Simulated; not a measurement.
# CuN+ (doublet): from Hartree-Fock to the top rungs, def2-SVP

One table from this session's results is given with a row withheld; the runs are named, their logs left out.

The runs use an electronic-structure code, Gaussian basis; def2-SVP, core rule «outside noble gas», up to 10 orbitals frozen.

The runs, in order: UHF; CCSD(T) on ROHF; CCSD(T) on UHF; CISD; CCSDT(Q) on ROHF; CCSDT(Q) on UHF; CASSCF and MRCISD+Q, 15 electrons in 10 orbitals; CASSCF and MRCISD+Q(relaxed), 15 electrons in 10 orbitals; CASSCF and NEVPT2, 15 electrons in 10 orbitals.

11 further runs of the same task are left out: 2 for a known fault of the program, 3 that didn't finish, 6 set aside as unsound or not needed.

### The geometry

The geometry is a PBE0/def2-TZVP stationary point (not a proven minimum).

2 atoms, charge 1, spin multiplicity 2.

Atoms are counted from 1 here; the program's logs count them from 0.

Bond lengths: Cu1–N2 1.829 Å.

Geometry (Å):

```
Cu    0.0000    0.0000    0.0000
N     0.0000    0.0000    1.8288
```

The first run:

The input, in.yaml:

```yaml
crystal:
  periodic: [false, false, false]
  atoms:
    - {symbol: Cu, position_ang: [0.000000, 0.000000, 0.000000]}
    - {symbol: N, position_ang: [0.000000, 0.000000, 1.828800]}
basis:
  gaussian: {orbitals: def2-SVP}
total_charge: 1
magnetization: {spin_polarized: true, initial_magnetization: 1}
hamiltonian: {xc: hf}
output: {orbitals: {seedname: orbitals}}
```

Launch:

```bash
dft run in.yaml --threads 1 --pin off --events-out ev --progress --plain --max-ram 2393MiB
```

Steps of the session up to this table: UHF; CCSD(T) on ROHF; CCSD(T) on UHF; CISD; CCSDT(Q) on ROHF; CCSDT(Q) on UHF; CASSCF and MRCISD+Q, 15 electrons in 10 orbitals; CASSCF and MRCISD+Q(relaxed), 15 electrons in 10 orbitals; CASSCF and NEVPT2, 15 electrons in 10 orbitals.

One table of the session follows, with a row left open; its other results are not shown here.

| method | from RCCSDT(Q) (kcal/mol) |
| --- | --- |
| ROHF | +251.35 |
| RMP2 | +8.64 |
| UMP2 | -6.29 |
| CISD | +33.06 |
| RCCSD | +12.76 |
| UCCSD | -11.79 |
| RCCSD(T) | -0.62 |
| UCCSD(T) | -31.43 |
| RCCSDT | -3.07 |
| UCCSDT | -41.36 |
| RCCSDT(Q) | 0 |
| UCCSDT(Q) | -46.34 |
| CASSCF valence | +207.00 |
| NEVPT2 valence | +33.54 |
| MRCISD valence | ? |
| MRCISD+Q valence | +14.93 |
| MRCISD+Q(relaxed) valence | +9.57 |

Estimate the missing values for MRCISD valence.

**Answer.** from RCCSDT(Q) (kcal/mol): +27.12. In the column «from RCCSDT(Q) (kcal/mol)» it lies between MRCISD+Q valence (+14.93) and CISD (+33.06).

Left out of the table: UHF (another determinant or state than the rows shown).

To keep in mind: The determinant is far from a pure spin state, so its energy mixes those of several spin states (harmless only where they are near-degenerate, as at dissociation). The program flags UCCSD(T), UCCSDT(Q) as in doubt, so those rows may rest on another solution; read them beside their warnings. Warnings: spin contamination; coupled cluster took another determinant than the lowest; large T1 diagnostic. Restricted and unrestricted rows rest on different reference determinants; where their highest levels disagree by more than a few hundredths of an eV, they describe different states and don't form one ladder. Warnings in the runs' records: large orbital response.

Cost: 9 timed runs behind this (inputs of 2 atoms) took 3.4 to 91 s of wall time each (median 12 s), on one thread of Arm Neoverse V2. Of these: CCSD(T)/def2-SVP (2 runs), 16 to 37 s each; CCSDT(Q)/def2-SVP (2 runs), 54 to 91 s each. Each time covers all that its run computed. The hosts were shared, and the program was a development build.
